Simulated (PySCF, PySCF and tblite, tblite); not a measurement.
# C₇H₁₄S: a path driven as ring inversion, and NMR exchange, part 3 of 4

PySCF and tblite. Atoms count from 0. The steps go on from the part before.

## 18. Single-point energy, saddle of leg 2: PBE/pcSseg-1

The job: settings as JSON, then the geometry in Å.

```
{"job": {"kind": "sp", "xc": "PBE", "basis": "pcSseg-1", "pop": false}, "charge": 0, "multiplicity": 1}
C     -0.152022    -1.432736     0.614699
C     -1.459221    -0.604427     0.696611
C     -1.766083     0.455044    -0.367493
C     -1.035195     1.785377    -0.216477
S      0.591578     1.911732    -1.029379
C      1.655532     1.002038     0.142145
C      1.985304    -0.401949    -0.337960
C      0.748428    -1.254598    -0.615587
H      0.449093    -1.233177     1.504329
H     -0.437307    -2.484454     0.673248
H     -2.294508    -1.307972     0.669527
H     -1.502353    -0.112637     1.671946
H     -2.834692     0.675120    -0.281284
H     -1.609198     0.062483    -1.372502
H     -1.612493     2.575244    -0.698272
H     -0.899410     2.048048     0.833512
H      2.567535     1.591299     0.242270
H      1.135428     0.992079     1.097932
H      2.574856    -0.329620    -1.254515
H      2.604277    -0.888061     0.421950
H      1.091664    -2.235719    -0.950005
H      0.198788    -0.813115    -1.444695
```

Standard output:

```text
coarse grid: 17912 points
cycle   1  E = -672.5570493376  dE =  5.267e-01  |g| = 6.355e-01  |ddm| = 4.197e+00
cycle   2  E = -672.3759021709  dE =  1.811e-01  |g| = 1.051e+00  |ddm| = 1.707e+00
cycle   3  E = -672.6694316125  dE = -2.935e-01  |g| = 1.213e-01  |ddm| = 1.179e+00
cycle   4  E = -672.6730803505  dE = -3.649e-03  |g| = 3.071e-02  |ddm| = 2.399e-01
cycle   5  E = -672.6732683069  dE = -1.880e-04  |g| = 1.372e-02  |ddm| = 5.269e-02
cycle   6  E = -672.6733139215  dE = -4.561e-05  |g| = 2.799e-03  |ddm| = 1.738e-02
cycle   7  E = -672.6733158257  dE = -1.904e-06  |g| = 8.392e-04  |ddm| = 4.535e-03
final grid: 165416 points
cycle   8  E = -672.7468413581  dE = -7.295e-05  |g| = 1.810e-02  |ddm| = 6.303e-02
cycle   9  E = -672.7466650068  dE =  1.764e-04  |g| = 3.176e-02  |ddm| = 4.486e-02
cycle  10  E = -672.7469234461  dE = -2.584e-04  |g| = 2.513e-03  |ddm| = 3.275e-02
cycle  11  E = -672.7469251866  dE = -1.741e-06  |g| = 4.600e-04  |ddm| = 4.658e-03
cycle  12  E = -672.7469252340  dE = -4.740e-08  |g| = 1.447e-04  |ddm| = 5.867e-04
cycle  13  E = -672.7469252392  dE = -5.160e-09  |g| = 2.898e-05  |ddm| = 1.943e-04
cycle  14  E = -672.7469252393  dE = -1.587e-10  |g| = 1.540e-05  |ddm| = 4.774e-05
converged SCF energy = -672.7469252393
```

Run time: 46 s. Hardware: 1 thread of AMD EPYC 7R43, shared host; peak memory 0.54 GiB.

In short: HOMO -4.96 eV, LUMO 0.21 eV; dipole 1.71 D.

**Single-point energy, minimum 2: PBE/pcSseg-1**

The job: settings as JSON, then the geometry in Å.

```
{"job": {"kind": "sp", "xc": "PBE", "basis": "pcSseg-1", "pop": false}, "charge": 0, "multiplicity": 1}
C     -0.291914    -1.625885     0.325519
C     -1.175514    -0.494969     0.859078
C     -1.790590     0.402692    -0.224434
C     -1.136682     1.772733    -0.363007
S      0.505904     1.822400    -1.156813
C      1.570482     1.102220     0.141508
C      1.932768    -0.362688    -0.095350
C      0.808552    -1.231597    -0.658019
H      0.160764    -2.137882     1.179029
H     -0.938550    -2.347912    -0.181139
H     -1.982922    -0.964109     1.427107
H     -0.616289     0.114756     1.569220
H     -2.839972     0.587835     0.021489
H     -1.773125    -0.107481    -1.188474
H     -1.744451     2.406666    -1.009603
H     -1.040679     2.259810     0.608850
H      2.476365     1.709636     0.145311
H      1.055660     1.255983     1.086651
H      2.756886    -0.391943    -0.811882
H      2.294954    -0.785031     0.845716
H      1.259269    -2.156208    -1.027593
H      0.375787    -0.719989    -1.518865
```

Standard output:

```text
coarse grid: 17912 points
cycle   1  E = -672.5605007051  dE =  5.324e-01  |g| = 6.399e-01  |ddm| = 4.203e+00
cycle   2  E = -672.3725134550  dE =  1.880e-01  |g| = 1.066e+00  |ddm| = 1.717e+00
cycle   3  E = -672.6742673174  dE = -3.018e-01  |g| = 1.206e-01  |ddm| = 1.190e+00
cycle   4  E = -672.6778787325  dE = -3.611e-03  |g| = 3.000e-02  |ddm| = 2.383e-01
cycle   5  E = -672.6780547680  dE = -1.760e-04  |g| = 1.404e-02  |ddm| = 5.323e-02
cycle   6  E = -672.6781027163  dE = -4.795e-05  |g| = 2.962e-03  |ddm| = 1.805e-02
cycle   7  E = -672.6781048582  dE = -2.142e-06  |g| = 8.928e-04  |ddm| = 4.771e-03
final grid: 165416 points
cycle   8  E = -672.7520833945  dE = -8.329e-05  |g| = 1.800e-02  |ddm| = 6.156e-02
cycle   9  E = -672.7519106826  dE =  1.727e-04  |g| = 3.148e-02  |ddm| = 4.418e-02
cycle  10  E = -672.7521645149  dE = -2.538e-04  |g| = 2.632e-03  |ddm| = 3.238e-02
cycle  11  E = -672.7521664416  dE = -1.927e-06  |g| = 4.193e-04  |ddm| = 4.933e-03
cycle  12  E = -672.7521664785  dE = -3.695e-08  |g| = 1.696e-04  |ddm| = 5.747e-04
cycle  13  E = -672.7521664856  dE = -7.101e-09  |g| = 2.925e-05  |ddm| = 2.132e-04
cycle  14  E = -672.7521664858  dE = -1.630e-10  |g| = 1.575e-05  |ddm| = 5.209e-05
converged SCF energy = -672.7521664858
```

It took 41 s on 1 thread of AMD EPYC 7R43, shared host; peak memory 0.54 GiB.

Key values: HOMO -4.99 eV, LUMO 0.15 eV; dipole 1.64 D.

## 19. Single-point energy, minimum 3: PBE/pcSseg-1

The job: settings as JSON, then the geometry in Å.

```
{"job": {"kind": "sp", "xc": "PBE", "basis": "pcSseg-1", "pop": false}, "charge": 0, "multiplicity": 1}
C     -0.307946    -1.434473    -0.427230
C     -1.243812    -0.894475     0.665655
C     -1.971933     0.396137     0.282567
C     -1.097321     1.630589     0.098372
S     -0.058040     1.576843    -1.405149
C      1.599851     1.139354    -0.764080
C      1.665305     0.071340     0.314609
C      1.182997    -1.318181    -0.097703
H     -0.517422    -2.494147    -0.590019
H     -0.514675    -0.922720    -1.365883
H     -2.012525    -1.640875     0.877831
H     -0.691319    -0.741443     1.594917
H     -2.699538     0.626659     1.067053
H     -2.527066     0.228388    -0.643200
H     -1.734110     2.506000    -0.036567
H     -0.445512     1.807204     0.951428
H      2.143282     0.823369    -1.654547
H      2.044267     2.065126    -0.391870
H      2.716862    -0.008010     0.608973
H      1.118360     0.404261     1.198074
H      1.412584    -2.002224     0.724442
H      1.755082    -1.647461    -0.968527
```

Standard output:

```text
coarse grid: 17912 points
cycle   1  E = -672.5596441481  dE =  5.339e-01  |g| = 6.384e-01  |ddm| = 4.200e+00
cycle   2  E = -672.3740611323  dE =  1.856e-01  |g| = 1.061e+00  |ddm| = 1.737e+00
cycle   3  E = -672.6733044327  dE = -2.992e-01  |g| = 1.175e-01  |ddm| = 1.197e+00
cycle   4  E = -672.6767271434  dE = -3.423e-03  |g| = 2.831e-02  |ddm| = 2.274e-01
cycle   5  E = -672.6768812440  dE = -1.541e-04  |g| = 1.368e-02  |ddm| = 5.044e-02
cycle   6  E = -672.6769264457  dE = -4.520e-05  |g| = 2.900e-03  |ddm| = 1.684e-02
cycle   7  E = -672.6769285984  dE = -2.153e-06  |g| = 7.306e-04  |ddm| = 5.053e-03
final grid: 165416 points
cycle   8  E = -672.7503017279  dE = -7.035e-05  |g| = 1.823e-02  |ddm| = 5.536e-02
cycle   9  E = -672.7501286283  dE =  1.731e-04  |g| = 3.162e-02  |ddm| = 4.409e-02
cycle  10  E = -672.7503850368  dE = -2.564e-04  |g| = 2.622e-03  |ddm| = 3.180e-02
cycle  11  E = -672.7503869522  dE = -1.915e-06  |g| = 4.129e-04  |ddm| = 4.912e-03
cycle  12  E = -672.7503869887  dE = -3.653e-08  |g| = 1.574e-04  |ddm| = 5.341e-04
cycle  13  E = -672.7503869948  dE = -6.106e-09  |g| = 2.630e-05  |ddm| = 2.089e-04
cycle  14  E = -672.7503869950  dE = -1.571e-10  |g| = 1.222e-05  |ddm| = 5.224e-05
converged SCF energy = -672.7503869950
```

Run time: 49 s. Hardware: 1 thread of AMD EPYC 7R43, shared host; peak memory 0.54 GiB.

This run: HOMO -4.75 eV, LUMO 0.28 eV; dipole 1.70 D.

## 20. Barriers, rates and exchange

The job: settings as JSON, then the geometry in Å.

```
{"job": {"smiles": "C1CCCSCCC1", "charge": 0, "mult": 1, "motion": "ring", "what": "8-membered ring", "atoms": [0, 1, 2, 3, 4, 5, 6, 7], "ring": [0, 1, 2, 3, 4, 5, 6, 7], "study": "path", "level": {"kind": "nmr", "xc": "PBE", "basis": "pcSseg-1"}, "fields": [200, 300, 900], "first": 4, "seed": 651, "kind": "path"}, "charge": 0, "multiplicity": 1}
C     -0.202566    -1.338482     0.721527
C     -1.568459    -0.803932     0.281413
C     -1.555002     0.549697    -0.426485
C     -1.127868     1.733793     0.424229
S      0.582426     1.716393     1.075857
C      1.571236     1.114744    -0.339592
C      1.975986    -0.350342    -0.227301
C      0.853073    -1.376959    -0.394669
H      0.171727    -0.742735     1.552534
H     -0.362758    -2.349839     1.102146
H     -2.020896    -1.527247    -0.403105
H     -2.212506    -0.736967     1.161671
H     -2.572790     0.764211    -0.768084
H     -0.931526     0.492291    -1.320097
H     -1.233387     2.656773    -0.150232
H     -1.743155     1.807520     1.320859
H      1.014404     1.322309    -1.250946
H      2.467623     1.736320    -0.333959
H      2.731527    -0.538894    -0.996410
H      2.450453    -0.500824     0.745101
H      1.324388    -2.362309    -0.406430
H      0.377660    -1.246136    -1.368874
```

Standard output:

```text
stationary points (kcal/mol above the start)
  n  kind          group   xTB      DFT    lowest mode
  0  minimum      C1       0.00     0.00     105.6
  1  saddle       C1       7.98     9.53    -105.7
  2  intermediate C1       1.39     0.43     131.4
  3  saddle       C1       3.52     2.35    -133.6
  4  intermediate C1       0.03    -1.07     105.3
  5  intermediate C1      -0.00    -0.01     105.3
  6  saddle       C1       8.45     8.84    -164.9
  7  minimum      C1       0.51     1.38      76.5

GFN2-xTB energies: T/K, barrier G, reaction G (kcal/mol), k forward, k back (1/s)
 150.00     8.57     0.26      0.953       2.27
 200.00     8.62     0.22   1.43e+03   2.51e+03
 250.00     8.68     0.19   1.14e+05   1.68e+05
 298.15     8.76     0.17   1.93e+06   2.55e+06
 350.00     8.86     0.14   1.68e+07   2.07e+07
 400.00     8.97     0.12   7.97e+07   9.28e+07
 500.00     9.23     0.09   6.96e+08    7.6e+08

PBE/pcSseg-1 + D3(BJ) energies: T/K, barrier G, reaction G (kcal/mol), k forward, k back (1/s)
 150.00     9.31     1.13     0.0649       2.87
 200.00     9.33     1.09        185   2.91e+03
 250.00     9.37     1.06   2.18e+04   1.85e+05
 298.15     9.43     1.04   4.73e+05   2.72e+06
 350.00     9.50     1.01   5.02e+06   2.15e+07
 400.00     9.60     0.99   2.74e+07   9.54e+07
 500.00     9.82     0.96   2.94e+08    7.7e+08
```

Barriers by level (kcal/mol; entropies in cal/(mol K)). Zero-point and thermal terms come from xTB in every row. ΔG‡ leaves symmetry out; the rate counts one path and all 3 saddles; effective ΔG‡, where given, is the barrier that would give that rate by Eyring's equation alone:

```tsv
level	ΔE‡	with zero-point	ΔH‡	ΔS‡	ΔG‡ (298 K)	ΔE of reaction	k at 298 K (1/s)	effective ΔG‡
GFN2-xTB	8.45	8.53	8.19	-1.9	8.76	0.51	1.9e+06	8.88
PBE/pcSseg-1 + D3(BJ)	9.53	9.36	9.11	-1.0	9.43	1.38	4.7e+05	9.71
```

Sites that the driver pairs across this motion, and where their lines would merge (no couplings; faster rotations or exchange between molecules can average them sooner):

```tsv
nucleus	sites: shielding (ppm)	proton frequency (MHz)	spread (Hz)	coalescence (K)	lines at 298 K
¹³C	C2: 157.7; C2 (end): 142.8	900	3380	not given	–
¹³C	C5: 145.9; C5 (end): 131.8	900	3202	not given	–
¹H	H8: 27.76; H8 (end): 29.65	900	1700	not given	–
¹³C	C7: 152.0; C7 (end): 145.4	900	1499	not given	–
¹³C	C3: 141.8; C3 (end): 136.8	900	1125	not given	–
¹H	H9: 29.86; H9 (end): 28.78	900	969	not given	–
¹³C	C1: 147.3; C1 (end): 143.1	900	964	not given	–
¹H	H21: 30.29; H21 (end): 29.26	900	928	not given	–
```

A dash: the driver gave no coalescence for this row (it judged the minor form too scarce).

Rows that set an atom against itself at the end compare its shielding in the two forms.

## 21. Shieldings, start: PBE0/cc-pVDZ

The job: settings as JSON, then the geometry in Å.

```
{"job": {"kind": "nmr", "xc": "PBE0", "basis": "cc-pVDZ", "pop": false}, "charge": 0, "multiplicity": 1}
C     -0.202566    -1.338482     0.721527
C     -1.568459    -0.803932     0.281413
C     -1.555002     0.549697    -0.426485
C     -1.127868     1.733793     0.424229
S      0.582426     1.716393     1.075857
C      1.571236     1.114744    -0.339592
C      1.975986    -0.350342    -0.227301
C      0.853073    -1.376959    -0.394669
H      0.171727    -0.742735     1.552534
H     -0.362758    -2.349839     1.102146
H     -2.020896    -1.527247    -0.403105
H     -2.212506    -0.736967     1.161671
H     -2.572790     0.764211    -0.768084
H     -0.931526     0.492291    -1.320097
H     -1.233387     2.656773    -0.150232
H     -1.743155     1.807520     1.320859
H      1.014404     1.322309    -1.250946
H      2.467623     1.736320    -0.333959
H      2.731527    -0.538894    -0.996410
H      2.450453    -0.500824     0.745101
H      1.324388    -2.362309    -0.406430
H      0.377660    -1.246136    -1.368874
```

Standard output:

```text
coarse grid: 17912 points
cycle   1  E = -672.8379173390  dE =  8.502e-01  |g| = 3.932e-01  |ddm| = 8.242e+00
cycle   2  E = -672.8310283287  dE =  6.889e-03  |g| = 4.489e-01  |ddm| = 1.734e+00
cycle   3  E = -672.8841036215  dE = -5.308e-02  |g| = 5.144e-02  |ddm| = 8.355e-01
cycle   4  E = -672.8847464168  dE = -6.428e-04  |g| = 1.578e-02  |ddm| = 1.150e-01
cycle   5  E = -672.8848088258  dE = -6.241e-05  |g| = 6.278e-03  |ddm| = 3.848e-02
cycle   6  E = -672.8848189237  dE = -1.010e-05  |g| = 9.030e-04  |ddm| = 1.167e-02
cycle   7  E = -672.8848191464  dE = -2.227e-07  |g| = 2.019e-04  |ddm| = 1.867e-03
final grid: 165416 points
cycle   8  E = -672.9030449887  dE = -5.994e-05  |g| = 1.140e-02  |ddm| = 8.840e-02
cycle   9  E = -672.9030229117  dE =  2.208e-05  |g| = 1.465e-02  |ddm| = 4.519e-02
cycle  10  E = -672.9030795119  dE = -5.660e-05  |g| = 1.081e-03  |ddm| = 2.525e-02
cycle  11  E = -672.9030798288  dE = -3.169e-07  |g| = 1.570e-04  |ddm| = 2.085e-03
cycle  12  E = -672.9030798342  dE = -5.398e-09  |g| = 7.342e-05  |ddm| = 3.872e-04
cycle  13  E = -672.9030798356  dE = -1.391e-09  |g| = 1.284e-05  |ddm| = 1.452e-04
cycle  14  E = -672.9030798356  dE = -4.547e-11  |g| = 3.741e-06  |ddm| = 2.961e-05
converged SCF energy = -672.9030798356

GIAO shielding tensors (ppm)
atom      isotropic    diamagn.    paramagn.     s11        s22        s33       span
  0 C      172.194     245.051     -72.857    161.433    174.204    180.945     19.513
  1 C      165.876     244.069     -78.193    158.951    168.944    169.733     10.783
  2 C      175.026     246.211     -71.185    161.210    176.715    187.153     25.942
  3 C      161.627     245.300     -83.673    144.528    168.185    172.168     27.640
  4 S      576.663    1057.883    -481.220    458.545    557.387    714.057    255.511
  5 C      165.095     246.237     -81.142    148.346    168.768    178.171     29.826
  6 C      165.326     243.977     -78.651    158.557    165.678    171.744     13.187
  7 C      170.311     244.852     -74.541    160.023    171.571    179.340     19.317
  8 H       28.073      32.129      -4.055     24.093     28.184     31.944      7.851
  9 H       30.127      29.657       0.470     24.474     29.012     36.893     12.419
 10 H       30.216      29.929       0.288     24.787     28.734     37.128     12.340
 11 H       30.114      29.932       0.182     25.850     28.317     36.176     10.327
 12 H       30.129      28.849       1.280     24.465     28.303     37.618     13.154
 13 H       29.814      33.752      -3.939     27.617     28.924     32.900      5.283
 14 H       28.604      29.400      -0.796     21.338     28.367     36.109     14.771
 15 H       29.515      30.152      -0.637     24.669     27.669     36.207     11.538
 16 H       29.280      32.296      -3.016     26.163     27.875     33.802      7.640
 17 H       28.948      29.248      -0.300     21.702     28.413     36.729     15.026
 18 H       29.922      28.507       1.415     24.839     28.314     36.613     11.773
 19 H       30.274      30.212       0.063     26.377     28.712     35.735      9.358
 20 H       29.844      29.196       0.647     23.974     28.681     36.876     12.901
 21 H       30.430      32.715      -2.285     27.519     29.533     34.237      6.718
```

Run time: 40 s. Hardware: 1 thread of AMD EPYC 7R43, shared host; peak memory 0.9 GiB.

Key values: HOMO -5.83 eV, LUMO 1.54 eV; dipole 1.66 D.

## 22. Single-point energy, saddle of leg 4: PBE0/cc-pVDZ

The job: settings as JSON, then the geometry in Å.

```
{"job": {"kind": "sp", "xc": "PBE0", "basis": "cc-pVDZ", "pop": false}, "charge": 0, "multiplicity": 1}
C     -0.359952    -1.403186    -0.333612
C     -1.055425    -0.608817     0.781651
C     -1.998848     0.446846     0.200578
C     -1.293926     1.695124    -0.319401
S      0.146636     1.421606    -1.412409
C      1.457858     1.149965    -0.168479
C      2.003200    -0.264635     0.079304
C      1.161192    -1.523677    -0.227687
H     -0.758641    -2.420288    -0.357127
H     -0.602831    -0.953763    -1.294920
H     -1.638209    -1.286183     1.408941
H     -0.322434    -0.129949     1.430461
H     -2.704210     0.775715     0.969356
H     -2.578745    -0.006780    -0.605830
H     -1.982757     2.289994    -0.919484
H     -0.936014     2.311290     0.506714
H      2.281670     1.783627    -0.499913
H      1.063031     1.577746     0.751688
H      2.928764    -0.367998    -0.490105
H      2.286005    -0.287911     1.135512
H      1.401766    -2.259904     0.543441
H      1.501869    -1.938823    -1.178678
```

Standard output:

```text
coarse grid: 17912 points
cycle   1  E = -672.8241348997  dE =  8.411e-01  |g| = 3.898e-01  |ddm| = 8.245e+00
cycle   2  E = -672.8181276683  dE =  6.007e-03  |g| = 4.413e-01  |ddm| = 1.723e+00
cycle   3  E = -672.8696450188  dE = -5.152e-02  |g| = 5.020e-02  |ddm| = 8.278e-01
cycle   4  E = -672.8702520005  dE = -6.070e-04  |g| = 1.584e-02  |ddm| = 1.114e-01
cycle   5  E = -672.8703143098  dE = -6.231e-05  |g| = 6.265e-03  |ddm| = 3.797e-02
cycle   6  E = -672.8703244000  dE = -1.009e-05  |g| = 9.943e-04  |ddm| = 1.178e-02
cycle   7  E = -672.8703246673  dE = -2.673e-07  |g| = 2.330e-04  |ddm| = 1.989e-03
final grid: 165416 points
cycle   8  E = -672.8885954399  dE = -6.461e-05  |g| = 1.124e-02  |ddm| = 8.780e-02
cycle   9  E = -672.8885755875  dE =  1.985e-05  |g| = 1.425e-02  |ddm| = 4.448e-02
cycle  10  E = -672.8886290586  dE = -5.347e-05  |g| = 1.145e-03  |ddm| = 2.484e-02
cycle  11  E = -672.8886294190  dE = -3.605e-07  |g| = 1.622e-04  |ddm| = 2.217e-03
cycle  12  E = -672.8886294243  dE = -5.278e-09  |g| = 8.768e-05  |ddm| = 4.133e-04
cycle  13  E = -672.8886294263  dE = -1.995e-09  |g| = 1.534e-05  |ddm| = 1.646e-04
cycle  14  E = -672.8886294264  dE = -5.730e-11  |g| = 4.751e-06  |ddm| = 3.349e-05
converged SCF energy = -672.8886294264
```

It took 21 s on 1 thread of AMD EPYC 7R43, shared host; peak memory 0.68 GiB.

This run: HOMO -5.88 eV, LUMO 1.41 eV; dipole 1.57 D.

(Continued in part 4 of 4.)
